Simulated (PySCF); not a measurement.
# C6H5BOS: a tour of settings

Aim: see how C6H5BOS (`Bc1cc2occc2s1`) answers to the choice of functional, basis, grid and SCF options.

Programs: PySCF 2.14.0, with density-fitted response routines of our own. Each step states its level of theory. These are calculated values for one molecule in the gas phase, unless marked as measured. Atoms count from 0, in the outputs and in this text.

## 1. The starting structure

14 atoms, charge 0, multiplicity 1; geometry from: GFN2-xTB.

Bonds of the start (Å): B0–C1 1.52, C1–C2 1.38, C2–C3 1.40, C3–O4 1.35, O4–C5 1.35, C5–C6 1.36, C6–C7 1.41, C7–S8 1.71, S8–C1 1.77, C7–C3 1.40, B0–H9 1.17, B0–H10 1.17, C2–H11 1.07, C5–H12 1.07, C6–H13 1.07.

## 2. Shielding tensors: PBE0/pcSseg-0

What the job is given:

```
{"job": {"kind": "nmr", "xc": "PBE0", "basis": "pcSseg-0", "pop": false}, "charge": 0, "multiplicity": 1}
B      3.079115    -0.438458     0.188865
C      1.571848    -0.259779     0.130184
C      0.841961     0.576767    -0.694199
C     -0.531518     0.476509    -0.464771
O     -1.642293     1.049577    -0.973795
C     -2.682096     0.508373    -0.301263
C     -2.289749    -0.402856     0.634213
C     -0.879839    -0.435764     0.538493
S      0.509216    -1.180919     1.206663
H      3.752026     0.186579    -0.533578
H      3.549686    -1.190222     0.949288
H      1.300070     1.221366    -1.421548
H     -3.660780     0.851323    -0.574887
H     -2.918325    -0.962968     1.294169
```

With the program's defaults for keys left out, this is: GIAO PBE0/pcSseg-0 NMR shielding, non-relativistic, gas phase.

Launch:

```bash
OMP_NUM_THREADS=1 python probes_run.py task.json out
```

The driver reads the jobs from task.json and runs them one after another.

The log of the run:

```text
coarse grid: 13416 points
cycle   1  E = -728.0833261169  dE =  1.871e+00  |g| = 4.074e-01  |ddm| = 4.687e+00
cycle   2  E = -728.0392282242  dE =  4.410e-02  |g| = 6.151e-01  |ddm| = 1.479e+00
cycle   3  E = -728.1309432907  dE = -9.172e-02  |g| = 8.663e-02  |ddm| = 7.799e-01
cycle   4  E = -728.1322539773  dE = -1.311e-03  |g| = 4.954e-02  |ddm| = 1.614e-01
cycle   5  E = -728.1328853478  dE = -6.314e-04  |g| = 1.144e-02  |ddm| = 7.738e-02
cycle   6  E = -728.1329229703  dE = -3.762e-05  |g| = 3.483e-03  |ddm| = 2.040e-02
cycle   7  E = -728.1329257108  dE = -2.741e-06  |g| = 1.563e-03  |ddm| = 6.313e-03
final grid: 128272 points
cycle   8  E = -728.1188248589  dE = -1.918e-05  |g| = 6.794e-03  |ddm| = 2.755e-02
cycle   9  E = -728.1188084802  dE =  1.638e-05  |g| = 1.012e-02  |ddm| = 2.468e-02
cycle  10  E = -728.1188373541  dE = -2.887e-05  |g| = 1.075e-03  |ddm| = 1.663e-02
cycle  11  E = -728.1188376703  dE = -3.162e-07  |g| = 2.488e-04  |ddm| = 1.596e-03
cycle  12  E = -728.1188376851  dE = -1.485e-08  |g| = 8.041e-05  |ddm| = 3.936e-04
cycle  13  E = -728.1188376864  dE = -1.325e-09  |g| = 3.351e-05  |ddm| = 1.437e-04
cycle  14  E = -728.1188376868  dE = -3.338e-10  |g| = 6.332e-06  |ddm| = 5.504e-05
converged SCF energy = -728.1188376868

GIAO shielding tensors (ppm)
atom      isotropic    diamagn.    paramagn.     s11        s22        s33       span
  0 B       39.997     188.838    -148.842    -12.229      0.300    131.920    144.148
  1 C       28.051     267.642    -239.591    -45.872      6.004    124.020    169.892
  2 C       56.357     254.093    -197.735    -14.947     24.806    159.213    174.160
  3 C       23.281     264.748    -241.467    -19.480     16.039     73.285     92.765
  4 O       58.585     408.893    -350.308   -115.152      5.607    285.300    400.452
  5 C       29.522     259.171    -229.649    -46.892     42.364     93.094    139.986
  6 C       76.499     259.336    -182.837     -4.459     65.290    168.666    173.125
  7 C       35.682     281.796    -246.114    -25.137      0.733    131.450    156.587
  8 S      373.574    1054.248    -680.673    261.913    347.383    511.427    249.514
  9 H       25.175      28.284      -3.109     20.377     26.985     28.162      7.784
 10 H       25.462      28.899      -3.437     20.274     26.898     29.214      8.940
 11 H       25.547      30.539      -4.992     22.201     26.699     27.742      5.541
 12 H       25.439      28.179      -2.740     22.418     25.890     28.009      5.592
 13 H       26.438      28.520      -2.082     23.681     26.663     28.970      5.290
```

Wall time 72 s (1 thread of Intel Xeon at 2.50GHz, shared host).

The references, computed at this level on geometries of the same kind, shield at (ppm): 1H TMS 33.29, 13C TMS 195.8, 17O H2O 340.6, 11B BF3·OEt2 104.1. Their shielding less the atom's gives the shift. The references are single molecules in the gas phase, so shifts against H2O, NH3, PH3, H3PO4 or CFCl3 are not on the usual liquid scales and can be off by tens of ppm. Atoms listed in one row are averaged.

| atoms | environment | σ (ppm) | δ (ppm) |
| --- | --- | --- | --- |
| C3 | ring-fusion aromatic carbon | 23.3 | 172.5 |
| C1 | substituted aromatic carbon next to the ring sulfur | 28.1 | 167.8 |
| C5 | aromatic CH next to the ring oxygen | 29.5 | 166.3 |
| C7 | ring-fusion aromatic carbon | 35.7 | 160.1 |
| C2 | aromatic CH | 56.4 | 139.5 |
| C6 | aromatic CH | 76.5 | 119.3 |
| H9, H10 | hydrogen on a boron bonded to C | 25.32 | 7.97 |
| H12 | hydrogen on an aromatic CH next to the ring oxygen | 25.44 | 7.85 |
| H11 | hydrogen on an aromatic CH | 25.55 | 7.75 |
| H13 | hydrogen on an aromatic CH | 26.44 | 6.86 |
| B0 | boron bonded to C, 2 H | 40.0 | 64.1 |
| O4 | aromatic ring oxygen | 58.6 | 282.0 |
| S8 | aromatic ring sulfur | 374 | – |

Ring of atoms C1, C2, C3, C7, S8: NICS(0) -12.3, NICS(1) -11.4, NICS(1)zz -22.0 ppm (means of both faces).

Ring of atoms C3, O4, C5, C6, C7: NICS(0) -9.8, NICS(1) -10.0, NICS(1)zz -21.4 ppm (means of both faces).

## 3. TDDFT and polarisability: CAM-B3LYP/def2-SVPD

Settings changed since step 2:

```diff
@@ -1,2 +1,2 @@
-{"job": {"kind": "nmr", "xc": "PBE0", "basis": "pcSseg-0", "pop": false}, "charge": 0, "multiplicity": 1}
+{"job": {"kind": "uv", "xc": "CAM-B3LYP", "basis": "def2-SVPD", "nstates": 1, "ntriplets": 2, "tda": false, "scf": {"aux": "def2-universal-jkfit", "damp": 0.3}}, "charge": 0, "multiplicity": 1}
 B      3.079115    -0.438458     0.188865
```

Method: TDDFT CAM-B3LYP/def2-SVPD, vertical, gas phase, core orbitals frozen in the response.

The log of the run:

```text
damping 0.30 in the first 6 cycles
final grid: 128272 points
cycle   1  E = -729.2924276746  dE =  2.129e+00  |g| = 4.723e-01  |ddm| = 8.408e+00
cycle   2  E = -729.3317631499  dE = -3.934e-02  |g| = 3.021e-01  |ddm| = 1.417e+00
cycle   3  E = -729.3428282008  dE = -1.107e-02  |g| = 2.104e-01  |ddm| = 1.063e+00
cycle   4  E = -729.3474377655  dE = -4.610e-03  |g| = 1.589e-01  |ddm| = 6.621e-01
cycle   5  E = -729.3497554837  dE = -2.318e-03  |g| = 1.211e-01  |ddm| = 5.629e-01
cycle   6  E = -729.3450175572  dE =  4.738e-03  |g| = 1.887e-01  |ddm| = 5.872e-01
cycle   7  E = -729.3335340952  dE =  1.148e-02  |g| = 2.915e-01  |ddm| = 9.263e-01
cycle   8  E = -729.3531301813  dE = -1.960e-02  |g| = 6.853e-03  |ddm| = 5.556e-01
cycle   9  E = -729.3531410764  dE = -1.090e-05  |g| = 2.176e-03  |ddm| = 1.696e-02
cycle  10  E = -729.3531424512  dE = -1.375e-06  |g| = 5.432e-04  |ddm| = 6.600e-03
cycle  11  E = -729.3531425377  dE = -8.642e-08  |g| = 1.966e-04  |ddm| = 1.257e-03
cycle  12  E = -729.3531425664  dE = -2.875e-08  |g| = 6.089e-05  |ddm| = 1.074e-03
cycle  13  E = -729.3531425689  dE = -2.453e-09  |g| = 3.223e-05  |ddm| = 2.915e-04
cycle  14  E = -729.3531425693  dE = -4.347e-10  |g| = 6.895e-06  |ddm| = 1.486e-04
converged SCF energy = -729.3531425693

Static polarisability (au): isotropic 109.098, principal 60.427 100.370 166.496

Singlet excitations
state   eV       nm        f      main configurations
  1   4.3015    288.2   0.47229   H->L 0.93

Triplet excitations (Tamm-Dancoff, eV): 2.7495 3.5155
```

Wall time 3.6 min (1 thread of Intel Xeon at 2.50GHz, shared host); peak memory 1.1 GiB.

The orbitals next to the gap, with their largest atomic shares:

| orbital | eV | atoms |
| --- | --- | --- |
| HOMO−3 | -10.74 | B0 29 %, S8 20 %, H9 19 % |
| HOMO−2 | -10.27 | C6 26 %, C7 16 %, C5 12 % |
| HOMO−1 | -8.45 | S8 41 %, C2 12 %, C3 12 % |
| HOMO | -7.88 | C1 22 %, C5 18 %, C7 12 % |
| LUMO | -1.18 | B0 27 %, C2 14 %, C1 14 % |
| LUMO+1 | 0.99 | S8 40 %, C6 10 %, B0 8 % |
| LUMO+2 | 1.25 | B0 18 %, O4 11 %, C5 11 % |

With each of the 1 states as a Gaussian band of 0.4 eV half-width at 1/e, the curve within the window shown has maxima at 288 nm (ε 19,000) L/(mol cm). Beyond the last state computed it falls off for lack of states. The curve at chosen wavelengths:

| nm | ε (L/mol/cm) |
| --- | --- |
| 269 | 10896 |
| 272 | 12966 |
| 274 | 14280 |
| 277 | 16053 |
| 279 | 17055 |
| 282 | 18215 |
| 285 | 18913 |
| 287 | 19106 |
| 290 | 18996 |
| 292 | 18671 |
| 295 | 17851 |
| 298 | 16703 |
| 300 | 15799 |
| 303 | 14302 |
| 305 | 13248 |
| 308 | 11641 |
| 311 | 10062 |
| 313 | 9051 |
| 316 | 7629 |
| 318 | 6755 |
| 321 | 5566 |
| 324 | 4529 |
| 326 | 3922 |
| 329 | 3132 |
| 331 | 2679 |
| 334 | 2103 |

Further results of this job:

| property | computed |
| --- | --- |
| dipole moment (D) | 2.46 |
| polarisability (Å³) | 16.17 |
| HOMO–LUMO gap (eV) | 6.70 |
| −ε(HOMO) (eV) | 7.88 |

## 4. Excited states and response: HCTH407/6-311G**

Settings changed since step 3:

```diff
@@ -1,2 +1,2 @@
-{"job": {"kind": "uv", "xc": "CAM-B3LYP", "basis": "def2-SVPD", "nstates": 1, "ntriplets": 2, "tda": false, "scf": {"aux": "def2-universal-jkfit", "damp": 0.3}}, "charge": 0, "multiplicity": 1}
+{"job": {"kind": "uv", "xc": "HCTH407", "basis": "6-311G**", "nstates": 6, "ntriplets": 0, "tda": true}, "charge": 0, "multiplicity": 1}
 B      3.079115    -0.438458     0.188865
```

Method: TDA HCTH407/6-311G**, vertical, gas phase, core orbitals frozen in the response.

The log of the run:

```text
coarse grid: 13416 points
cycle   1  E = -729.8524591597  dE =  1.525e+00  |g| = 6.168e-01  |ddm| = 3.658e+00
cycle   2  E = -729.6563064547  dE =  1.962e-01  |g| = 1.072e+00  |ddm| = 1.608e+00
cycle   3  E = -729.9214971490  dE = -2.652e-01  |g| = 2.947e-01  |ddm| = 1.221e+00
cycle   4  E = -729.9423401643  dE = -2.084e-02  |g| = 1.110e-01  |ddm| = 3.430e-01
cycle   5  E = -729.9452474789  dE = -2.907e-03  |g| = 4.578e-02  |ddm| = 1.424e-01
cycle   6  E = -729.9457741966  dE = -5.267e-04  |g| = 1.950e-02  |ddm| = 5.802e-02
cycle   7  E = -729.9458693345  dE = -9.514e-05  |g| = 6.057e-03  |ddm| = 2.127e-02
cycle   8  E = -729.9458773438  dE = -8.009e-06  |g| = 2.788e-03  |ddm| = 7.505e-03
final grid: 128272 points
cycle   9  E = -729.9511842550  dE = -1.197e-04  |g| = 8.477e-03  |ddm| = 5.304e-02
cycle  10  E = -729.9511216731  dE =  6.258e-05  |g| = 1.685e-02  |ddm| = 2.064e-02
cycle  11  E = -729.9511979970  dE = -7.632e-05  |g| = 3.363e-03  |ddm| = 1.668e-02
cycle  12  E = -729.9512002869  dE = -2.290e-06  |g| = 1.851e-03  |ddm| = 4.266e-03
cycle  13  E = -729.9512010497  dE = -7.627e-07  |g| = 4.598e-04  |ddm| = 1.755e-03
cycle  14  E = -729.9512010972  dE = -4.749e-08  |g| = 1.732e-04  |ddm| = 5.230e-04
cycle  15  E = -729.9512011050  dE = -7.850e-09  |g| = 5.361e-05  |ddm| = 2.137e-04
cycle  16  E = -729.9512011059  dE = -9.200e-10  |g| = 1.987e-05  |ddm| = 6.800e-05
converged SCF energy = -729.9512011059

Static polarisability (au): isotropic 102.919, principal 43.165 94.808 170.784

Singlet excitations
state   eV       nm        f      main configurations
  1   4.0029    309.7   0.10240   H-1->L 0.63, H->L 0.26
  2   4.3445    285.4   0.52431   H->L 0.57, H-1->L 0.30
  3   5.1410    241.2   0.00026   H-3->L 0.99
  4   5.2269    237.2   0.12730   H-2->L 0.69, H->L+1 0.14, H->L 0.08
  5   5.3765    230.6   0.00004   H->L+2 0.99
  6   5.7533    215.5   0.00159   H-4->L 0.98
```

It took 3.3 min on 1 thread of Intel Xeon at 2.50GHz, shared host; peak memory 0.77 GiB.

This run: HOMO -5.88 eV, LUMO -2.89 eV; lowest singlet 4.00 eV.

(Continued in part 2 of 2.)
